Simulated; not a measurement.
# TaCdS3: one candidate structure, part 2 of 2

Where does TaCdS3 go from the start given, BaTiO3 type (P4/mmm, No. 123)?

DFT PBE, scalar-relativistic, plane waves, PAW. Earlier steps stand in the parts before.

## Step 5: Results

The summary covers parts 1 to 2. Changes of volume or cell count from the first structure of part 1.

Formation energies count from the elements, computed with the same settings in runs not shown here.

```
                          quantity                                                                      value
                              cell  a = 4.818 Å, b = 4.818 Å, c = 4.818 Å, α = 90.00°, β = 90.00°, γ = 90.00°
                       space group                                                            Pm-3m (No. 221)
                            volume                                                              22.37 Å³/atom
                   gap on the mesh                                                               none (metal)
formation energy from the elements                                                             +1.079 eV/atom
                    largest moment                                                                    1.98 μB
```

**Reading.** The structure ended in another space group than at the start: P4/mmm to Pm-3m. The formation energy of +1.08 eV/atom is positive, so the elements lie lower than this structure; another structure of the compound can lie lower. The runs treat Ta without spin-orbit coupling. 

Wall-clock times with 5 atoms in the input: PBE single point, 3 s; PBE cell relaxation (2 runs), 31 to 40 s each. They ran on one thread of virtual AMD Turin (Zen 5). Launch command: `dft run input.yaml --threads 1 --pin off --max-ram 2560MiB --backend cpu --events-out ev --progress --plain --runs-dir out`. The times give a sense of scale, and aren't a controlled comparison. The hosts were shared with other jobs. The program was a development build.
